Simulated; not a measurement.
# C: a trial structure relaxed, part 3 of 4

Where does C go from the start given, bcc type (Im-3m, No. 229)?

DFT PBE, scalar-relativistic, plane waves, PAW. Earlier steps stand in the parts before.

## (4) The relaxation


input.yaml

```yaml
crystal:
  lattice:
    - [-1.1746702863, 1.1746702863, 1.1746702863]
    - [1.1746702863, -1.1746702863, 1.1746702863]
    - [1.1746702863, 1.1746702863, -1.1746702863]
  atoms:
    - { symbol: C, position: [0.0, 0.0, 0.0] }
basis:
  ecutwfc: 420
kpoints:
  mp_grid: { grid: [32, 32, 32] }
hamiltonian:
  xc: pbe
scf:
  occupations: { method: gaussian, width: 0.1 }
output:
  forces: true
  stress: true
  eigenvalues: true
relax:
  adjacent_minimum: "off"
  f_tol: 0.01
  max_steps: 80
  cell: { stress_tol: 0.05 }
```

The program printed:

```text
Warning: RAYON_NUM_THREADS=1 ignored (pool sized by the plan → 1); use --threads N
Engine: dft, x86_64-unknown-linux-gnu
Pseudopotentials: kind: paw
Pseudopotential: C, paw, valence charge 4, recommended cutoff 420 eV (normal), C.paw
Functional definition: PBE
  parameter kappa = 0.804
  parameter beta = 0.06672455060314922
  exchange = pbe_x(kappa = kappa, mu = beta*pi^2/3)
  correlation = pbe_c(beta = beta)
Crystal: 1 atoms, lattice volume = 6.483 Å³
Basis set: ecut = 420 eV, 135 PW (Γ), exchange–correlation on 30×30×30 points (8 copies of the dense FFT grid, shifted against one another)
Bands: 6, of which v1, the nominal top of the filled ones, is band 2 counted from 1 (1 counted from 0)
Symmetry: 48 space group operations
Space group: Im-3m (ITA 229), of the structure as read, at distance tolerance 1.9e-5 Å
k-points: 897 of 32768
Non-local potential: C, projectors of the file, l = 0: 2, l = 1: 2, l = 2: 1
PAW form: soft (Blöchl's): semilocal exchange-correlation on the pseudo side does not see the compensation charge
PAW one-centre angular grid: C, 110 points (default); XC on 64 Gauss nodes
Initial density: superposition of atomic densities (neutral atoms: chi_scale 0, normalization atom), corrected by the library's trained network
Initial wavefunctions: pseudopotential atomic-orbital guess
Functional: x = pbe(κ = 0.804, μ = 0.2195149727645171), c = pbe(β = 0.06672455060314922)
SCF iter   1: F=—  HF=-246.578553 eV  |F-HF|=—  |Δ(HF+E_count)|=         —  Δρ=2.34e-3  dr2=9.32e-5  ethr=1.77e-3  ⟨swp⟩=5.0  Hψ=41513  notcnv=0
preconditioner: auto → none  [metal: Δε(μ)=0.019 eV  Ē_g=22.032 eV  σ=0.100 eV  W_gap=0.11  n_scr=0 (ndim 8)  ℏωp=29.2 eV  f_vac=0.000  D(μ)=0.38/eV (n_scr^D=0)]
SCF iter   2: F=—  HF=-246.578548 eV  |F-HF|=—  |Δ(HF+E_count)|=   5.20e-6  Δρ=1.36e-3  dr2=4.25e-5  ethr=2.33e-6  ⟨swp⟩=1.6  Hψ=13431  notcnv=0
SCF iter   3: F=—  HF=-246.578616 eV  |F-HF|=—  |Δ(HF+E_count)|=   6.75e-5  Δρ=7.36e-4  dr2=2.10e-5  ethr=1.06e-6  ⟨swp⟩=2.0  Hψ=6939  notcnv=0
SCF iter   4: F=—  HF=-246.578611 eV  |F-HF|=—  |Δ(HF+E_count)|=   4.87e-6  Δρ=3.10e-4  dr2=3.84e-6  ethr=5.25e-7  ⟨swp⟩=1.0  Hψ=5156  notcnv=0
SCF iter   5: F=—  HF=-246.578610 eV  |F-HF|=—  |Δ(HF+E_count)|=   1.36e-6  Δρ=5.47e-5  dr2=1.20e-7  ethr=9.60e-8  ⟨swp⟩=2.0  Hψ=6812  notcnv=0
SCF iter   6: F=-246.578609 eV  HF=-246.578609 eV  |F-HF|=1.95e-9  |Δ(HF+E_count)|=   4.06e-8  Δρ=1.05e-5  dr2=4.46e-9  ethr=2.50e-9  ⟨swp⟩=3.8  Hψ=19643  notcnv=0
SCF 1 converged in 6 iterations: F = -246.578609 eV  dr2 = 4.46e-9
relax step   1: F+E_penalty+E_count = -246.57860948 eV  Δ(F+E_penalty+E_count) = +0.000e0 eV  max|allowed force component| = 0.000e0 eV/Å  Δτ_max = 0.0000 Å  P = +5.924 GPa  Ω = 6.483 Å³  (6 SCF iters, dr2 threshold 1.00e-7 eV, accepted)
Crystal: 1 atoms, lattice volume = 6.574 Å³
Initial density: handed on by an earlier stage of this run
Initial wavefunctions: those handed on with the density
iter 1 solved again at ethr=6.37e-7 eV; its pass at ethr=3.10e-3 eV (dr2=2.55e-5 eV) is discarded
SCF iter   1: F=—  HF=-246.580830 eV  |F-HF|=—  |Δ(HF+E_count)|=         —  Δρ=8.26e-4  dr2=2.49e-5  ethr=6.37e-7  ⟨swp⟩=1.1  Hψ=48826  notcnv=0
preconditioner: auto → none  [metal: Δε(μ)=0.010 eV  Ē_g=21.847 eV  σ=0.100 eV  W_gap=0.05  n_scr=0 (ndim 8)  ℏωp=29.0 eV  f_vac=0.000  D(μ)=0.39/eV (n_scr^D=0)]
SCF iter   2: F=—  HF=-246.580831 eV  |F-HF|=—  |Δ(HF+E_count)|=   6.94e-7  Δρ=3.48e-4  dr2=4.09e-6  ethr=6.22e-7  ⟨swp⟩=1.0  Hψ=5433  notcnv=0
SCF iter   3: F=-246.580832 eV  HF=-246.580832 eV  |F-HF|=3.39e-8  |Δ(HF+E_count)|=   1.43e-6  Δρ=3.36e-5  dr2=2.19e-8  ethr=2.50e-9  ⟨swp⟩=2.0  Hψ=17069  notcnv=0
SCF 2 converged in 3 iterations: F = -246.580832 eV  dr2 = 2.19e-8
relax step   2: F+E_penalty+E_count = -246.58083235 eV  Δ(F+E_penalty+E_count) = -2.223e-3 eV  max|allowed force component| = 0.000e0 eV/Å  Δτ_max = 0.0000 Å  P = +3.027 GPa  Ω = 6.574 Å³  energy of the carried Pulay correction = -2.996e-4 eV  (3 SCF iters, dr2 threshold 1.00e-7 eV, accepted)
Crystal: 1 atoms, lattice volume = 6.671 Å³
iter 1 solved again at ethr=7.24e-7 eV; its pass at ethr=3.10e-3 eV (dr2=2.90e-5 eV) is discarded
SCF iter   1: F=—  HF=-246.581457 eV  |F-HF|=—  |Δ(HF+E_count)|=         —  Δρ=8.77e-4  dr2=2.83e-5  ethr=7.24e-7  ⟨swp⟩=1.1  Hψ=49020  notcnv=0
preconditioner: auto → none  [metal: Δε(μ)=0.005 eV  Ē_g=21.652 eV  σ=0.100 eV  W_gap=0.03  n_scr=0 (ndim 8)  ℏωp=28.8 eV  f_vac=0.000  D(μ)=0.40/eV (n_scr^D=0)]
SCF iter   2: F=—  HF=-246.581459 eV  |F-HF|=—  |Δ(HF+E_count)|=   1.92e-6  Δρ=3.74e-4  dr2=4.71e-6  ethr=7.07e-7  ⟨swp⟩=1.0  Hψ=5437  notcnv=0
SCF iter   3: F=-246.581461 eV  HF=-246.581461 eV  |F-HF|=4.10e-8  |Δ(HF+E_count)|=   1.94e-6  Δρ=3.72e-5  dr2=2.75e-8  ethr=2.50e-9  ⟨swp⟩=2.0  Hψ=17083  notcnv=0
SCF 3 converged in 3 iterations: F = -246.581461 eV  dr2 = 2.75e-8
relax step   3: F+E_penalty+E_count = -246.58146085 eV  Δ(F+E_penalty+E_count) = -6.285e-4 eV  max|allowed force component| = 0.000e0 eV/Å  Δτ_max = 0.0000 Å  P = +0.117 GPa  Ω = 6.671 Å³  energy of the carried Pulay correction = -6.171e-4 eV  (3 SCF iters, dr2 threshold 1.00e-7 eV, accepted)
Crystal: 1 atoms, lattice volume = 6.675 Å³
iter 1 solved again at ethr=2.15e-9 eV; its pass at ethr=3.10e-3 eV (dr2=8.62e-8 eV) is discarded
SCF iter   1: F=—  HF=-246.581449 eV  |F-HF|=—  |Δ(HF+E_count)|=         —  Δρ=5.82e-5  dr2=8.50e-8  ethr=2.15e-9  ⟨swp⟩=1.0  Hψ=47281  notcnv=0
preconditioner: auto → none  [metal: Δε(μ)=0.005 eV  Ē_g=21.644 eV  σ=0.100 eV  W_gap=0.03  n_scr=0 (ndim 8)  ℏωp=28.7 eV  f_vac=0.000  D(μ)=0.40/eV (n_scr^D=0)]
SCF iter   2: F=-246.581450 eV  HF=-246.581450 eV  |F-HF|=2.86e-8  |Δ(HF+E_count)|=   8.44e-7  Δρ=2.96e-5  dr2=2.05e-8  ethr=8.49e-10  ⟨swp⟩=2.0  Hψ=15258  notcnv=0
SCF 4 converged in 2 iterations: F = -246.581450 eV  dr2 = 2.05e-8
relax step   4: F+E_penalty+E_count = -246.58144956 eV  Δ(F+E_penalty+E_count) = +1.129e-5 eV  max|allowed force component| = 0.000e0 eV/Å  Δτ_max = 0.0000 Å  P = +0.004 GPa  Ω = 6.675 Å³  energy of the carried Pulay correction = -6.299e-4 eV  (2 SCF iters, dr2 threshold 3.39e-8 eV, accepted)
Initial wavefunctions: pseudopotential atomic-orbital guess (no wavefunctions were taken with the density)
iter 1 solved again at ethr=3.55e-7 eV; its pass at ethr=3.10e-3 eV (dr2=1.42e-5 eV) is discarded
SCF iter   1: F=—  HF=-246.582181 eV  |F-HF|=—  |Δ(HF+E_count)|=         —  Δρ=1.35e-4  dr2=1.90e-7  ethr=3.55e-7  ⟨swp⟩=2.0  Hψ=55649  notcnv=0
preconditioner: auto → none  [metal: Δε(μ)=0.005 eV  Ē_g=21.643 eV  σ=0.100 eV  W_gap=0.03  n_scr=0 (ndim 8)  ℏωp=28.7 eV  f_vac=0.000  D(μ)=0.40/eV (n_scr^D=0)]
SCF iter   2: F=—  HF=-246.582183 eV  |F-HF|=—  |Δ(HF+E_count)|=   1.35e-6  Δρ=6.76e-5  dr2=4.38e-8  ethr=4.74e-9  ⟨swp⟩=2.0  Hψ=6985  notcnv=0
SCF iter   3: F=—  HF=-246.582183 eV  |F-HF|=—  |Δ(HF+E_count)|=   1.08e-7  Δρ=4.10e-6  dr2=2.40e-10  ethr=1.10e-9  ⟨swp⟩=2.1  Hψ=7225  notcnv=0
SCF iter   4: F=-246.582183 eV  HF=-246.582183 eV  |F-HF|=5.40e-13  |Δ(HF+E_count)|=  4.00e-10  Δρ=1.29e-7  dr2=1.54e-13  ethr=1.00e-12  ⟨swp⟩=4.5  Hψ=14122  notcnv=0
SCF 5 converged in 4 iterations: F = -246.582183 eV  dr2 = 1.54e-13
relax step   5: F+E_penalty+E_count = -246.58218273 eV  Δ(F+E_penalty+E_count) = -7.332e-4 eV  max|allowed force component| = 0.000e0 eV/Å  Δτ_max = 0.0000 Å  P = +0.175 GPa  Ω = 6.675 Å³  stress off target by 1.75e-1 GPa  SCF on the basis re-selected at this cell (its energy is not comparable with the rows above)  (4 SCF iters)
basis re-selected at this cell: Δ(F+E_penalty+E_count) = -7.332e-4 eV, ΔP = +0.172 GPa vs the last step (what re-selecting the basis moved, of the pressure what is left beyond the Pulay correction that the steps carried, after the strain that the cell walked since its last selection, with what the two solves' SCF thresholds leave and, on support functions, any second-order correction that the steps lacked; it is no measure of the basis error at this ecutwfc). This SCF's stress stands 1.75e-1 GPa from its target on what of the cell is left free (relax.cell.stress_tol is 5.00e-2 GPa) and its largest allowed force component is 0.00e0 eV/Å (relax.f_tol is 1.00e-2 eV/Å): not within both, so this SCF does not close the relaxation
Crystal: 1 atoms, lattice volume = 6.682 Å³
iter 1 solved again at ethr=2.69e-9 eV; its pass at ethr=3.10e-3 eV (dr2=1.07e-7 eV) is discarded
SCF iter   1: F=—  HF=-246.582165 eV  |F-HF|=—  |Δ(HF+E_count)|=         —  Δρ=5.31e-5  dr2=1.06e-7  ethr=2.69e-9  ⟨swp⟩=1.1  Hψ=47446  notcnv=0
preconditioner: auto → none  [metal: Δε(μ)=0.002 eV  Ē_g=21.631 eV  σ=0.100 eV  W_gap=0.01  n_scr=0 (ndim 8)  ℏωp=28.7 eV  f_vac=0.000  D(μ)=0.40/eV (n_scr^D=0)]
SCF iter   2: F=-246.582165 eV  HF=-246.582165 eV  |F-HF|=4.68e-9  |Δ(HF+E_count)|=   7.95e-7  Δρ=2.24e-5  dr2=1.72e-8  ethr=1.92e-9  ⟨swp⟩=2.0  Hψ=15306  notcnv=0
SCF 6 converged in 2 iterations: F = -246.582165 eV  dr2 = 1.72e-8
relax step   6: F+E_penalty+E_count = -246.58216542 eV  Δ(F+E_penalty+E_count) = +1.731e-5 eV  max|allowed force component| = 0.000e0 eV/Å  Δτ_max = 0.0000 Å  P = +0.002 GPa  Ω = 6.682 Å³  energy of the carried Pulay correction = -2.072e-5 eV  (2 SCF iters, dr2 threshold 7.67e-8 eV, accepted)
iter 1 solved again at ethr=3.25e-7 eV; its pass at ethr=3.10e-3 eV (dr2=1.30e-5 eV) is discarded
SCF iter   1: F=—  HF=-246.582186 eV  |F-HF|=—  |Δ(HF+E_count)|=         —  Δρ=2.11e-5  dr2=1.58e-8  ethr=3.25e-7  ⟨swp⟩=2.0  Hψ=55670  notcnv=0
SCF iter   2: F=—  HF=-246.582187 eV  |F-HF|=—  |Δ(HF+E_count)|=   6.94e-7  Δρ=9.69e-6  dr2=2.99e-9  ethr=3.95e-10  ⟨swp⟩=1.6  Hψ=6077  notcnv=0
SCF iter   3: F=—  HF=-246.582187 eV  |F-HF|=—  |Δ(HF+E_count)|=   1.99e-9  Δρ=8.08e-7  dr2=1.35e-11  ethr=7.48e-11  ⟨swp⟩=2.0  Hψ=7145  notcnv=0
SCF iter   4: F=-246.582187 eV  HF=-246.582187 eV  |F-HF|=2.84e-14  |Δ(HF+E_count)|=  1.84e-11  Δρ=4.13e-8  dr2=4.24e-14  ethr=1.00e-12  ⟨swp⟩=4.0  Hψ=13515  notcnv=0
SCF 7 converged in 4 iterations: F = -246.582187 eV  dr2 = 4.24e-14
relax step   7: F+E_penalty+E_count = -246.58218651 eV  Δ(F+E_penalty+E_count) = -2.109e-5 eV  max|allowed force component| = 0.000e0 eV/Å  Δτ_max = 0.0000 Å  P = +0.005 GPa  Ω = 6.682 Å³  stress off target by 5.26e-3 GPa  SCF on the basis re-selected at this cell (its energy is not comparable with the rows above)  (4 SCF iters)
basis re-selected at this cell: Δ(F+E_penalty+E_count) = -2.109e-5 eV, ΔP = +0.003 GPa vs the last step (what re-selecting the basis moved, of the pressure what is left beyond the Pulay correction that the steps carried, after the strain that the cell walked since its last selection, with what the two solves' SCF thresholds leave and, on support functions, any second-order correction that the steps lacked; it is no measure of the basis error at this ecutwfc). This SCF's stress stands 5.26e-3 GPa from its target on what of the cell is left free (relax.cell.stress_tol is 5.00e-2 GPa) and its largest allowed force component is 0.00e0 eV/Å (relax.f_tol is 1.00e-2 eV/Å): within both
SCF converged after 4 iterations
Free energy (F): -246.582187 eV
Harris-Foulkes:  -246.582187 eV  (|F-HF|=2.84e-14)
Internal energy: -246.580169 eV  (E = F + TS)
E sigma→0 (E₀):  -246.581178 eV
Entropy (-TS):   -0.002018 eV (-2.018 meV/atom)
Fermi energy:    11.521190 eV
--- Per-component energies (eV) ---
  E_band       = 16.950685
  E_kinetic    = 79.467917
  E_local      = -38.596910  (includes V_loc(G=0)·N_el)
  E_nonlocal   = 28.259817
  E_hartree    = 4.850632
  E_xc         = -46.522438
  E_vxc        = -57.571940  (∫ρ·V_xc dr)
  E_paw        = -97.374874  (= ΣΔE_a)
  E_vpaw       = -4.309465  (= ΣTr[D̂ρ^β])
  E_aug_tail   = 0.000002  (compensation charges beyond the density's cutoff)
  E_ewald      = -176.664314
  E_smearing   = -0.002018  (= −TS)
  E_closure    = 0.000000  (closes the sum)
  Σ components = -246.582187   (vs F -246.582187, Δ=0.00e0)
--- Forces (eV/Å), atoms counted from 1 ---
  atom   1  C      0.00000000    -0.00000000     0.00000000
  max |Σ_I F_I| component: 2.05e-32 eV/Å
--- Stress (GPa, compression-positive) ---
        0.005260      -0.000000      -0.000000
        0.000000       0.005260      -0.000000
       -0.000000      -0.000000       0.005260
  P = ⅓ Tr σ = 0.0053 GPa (0.053 kbar)
--- Band table (eV; the first three rows and the last of 897) ---
  k-point 0: bands = ["-8.0664", "20.6086", "20.6086", "20.6086", "44.7354", "44.7354"]
  k-point 1: bands = ["-8.0226", "20.5013", "20.5465", "20.5962", "44.3784", "44.4283"]
  k-point 2: bands = ["-7.8914", "20.1794", "20.3659", "20.5582", "43.3820", "43.5206"]
  k-point 896: bands = ["9.9907", "9.9907", "9.9907", "12.1178", "23.5395", "23.5395"]
--- Relaxed structure (5 steps of the walk, 5 accepted, 2 SCFs on fresh bases) ---
  F+E_penalty+E_count = -246.58218651 eV   max|allowed force component| = 0.000e0 eV/Å   (the final SCF, on the basis selected at the relaxed cell)
  cell:  # Å, volume = 6.6816 Å³
    - [-1.1865140227222497, 1.1865140227222497, 1.1865140227222497]
    - [1.1865140227222497, -1.1865140227222497, 1.1865140227222497]
    - [1.1865140227222497, 1.1865140227222497, -1.1865140227222497]
  atoms:
    - { symbol: C, position: [0.0, 0.0, 0.0] }
```

Wall time 20 s (1 thread of an x86-64 CPU, shared host); peak memory 0.4 GiB.

The steps of the relaxation:

```csv
step,E - E(step 1) (eV/cell),largest force component (eV/Å),pressure (GPa),volume (Å³)
1,0.0000,0.0000,5.92,6.48
2,-0.0022,0.0000,3.03,6.57
3,-0.0029,0.0000,0.12,6.67
4,-0.0028,0.0000,0.00,6.68
5,-0.0036,0.0000,0.18,6.68
6,-0.0036,0.0000,0.00,6.68
7,-0.0036,0.0000,0.01,6.68
```

Step 1 is the start. Steps 5, 7 each repeat the geometry before them on a plane-wave basis chosen anew, so the energy can jump there without any move.

Lengths and angles in the start's conventional setting:

|  | before | after | change |
| --- | --- | --- | --- |
| a (Å) | 2.349 | 2.373 | +1.0 % |
| b (Å) | 2.349 | 2.373 | +1.0 % |
| c (Å) | 2.349 | 2.373 | +1.0 % |
| volume (Å³/atom) | 6.48 | 6.68 | +3.1 % |
| shortest distance (Å) | 2.035 | 2.055 | +1.0 % |
| space group (0.01 Å) | Im-3m | Im-3m | same |

Forces and stress were held to the start's 48 operations: a distortion of lower symmetry was not tested.

## (5) Reference for the rattle test

input.yaml

```yaml
crystal:
  lattice:
    - [-2.3730280454, 2.3730280454, 2.3730280454]
    - [2.3730280454, -2.3730280454, 2.3730280454]
    - [2.3730280454, 2.3730280454, -2.3730280454]
  atoms:
    - { symbol: C, position: [0.0, 0.0, 0.0] }
    - { symbol: C, position: [1.0, 1.0, 0.5] }
    - { symbol: C, position: [0.0, 0.5, 1.0] }
    - { symbol: C, position: [0.0, 0.5, 0.5] }
    - { symbol: C, position: [0.5, 0.0, 0.0] }
    - { symbol: C, position: [0.5, 0.0, 0.5] }
    - { symbol: C, position: [0.5, 0.5, 0.0] }
    - { symbol: C, position: [0.5, 0.5, 0.5] }
basis:
  ecutwfc: 420
kpoints:
  mp_grid: { grid: [8, 8, 8] }
hamiltonian:
  xc: pbe
scf:
  occupations: { method: gaussian, width: 0.1 }
output:
  forces: true
  stress: true
  eigenvalues: true
```

The program printed, cut to the lines that bear on the results:

```text
Warning: RAYON_NUM_THREADS=1 ignored (pool sized by the plan → 1); use --threads N
[...]
[... 3 set-up lines as earlier in the session ...]
[...]
Crystal: 8 atoms, lattice volume = 53.453 Å³
Basis set: ecut = 420 eV, 1055 PW (Γ), exchange–correlation on 60×60×60 points (8 copies of the dense FFT grid, shifted against one another)
[...]
  atom   5  C      0.00000000    -0.00000000     0.00000000
  atom   6  C      0.00000000    -0.00000000     0.00000000
  atom   7  C      0.00000000    -0.00000000     0.00000000
  atom   8  C      0.00000000    -0.00000000     0.00000000
[...]
--- Stress (GPa, compression-positive) ---
       -1.068156      -0.000000      -0.000000
        0.000000      -1.068156       0.000000
       -0.000000      -0.000000      -1.068156
  P = ⅓ Tr σ = -1.0682 GPa (-10.682 kbar)
--- Band table (eV; the first three rows and the last of 29) ---
[... band rows left out ...]
[...]
```

Run time: 1.7 s. Hardware: 1 thread of an x86-64 CPU, shared host; peak memory 0.38 GiB.

The cell is 8 times the relaxed one, so that distortions of longer period can show.

[end of part 3 of 4]
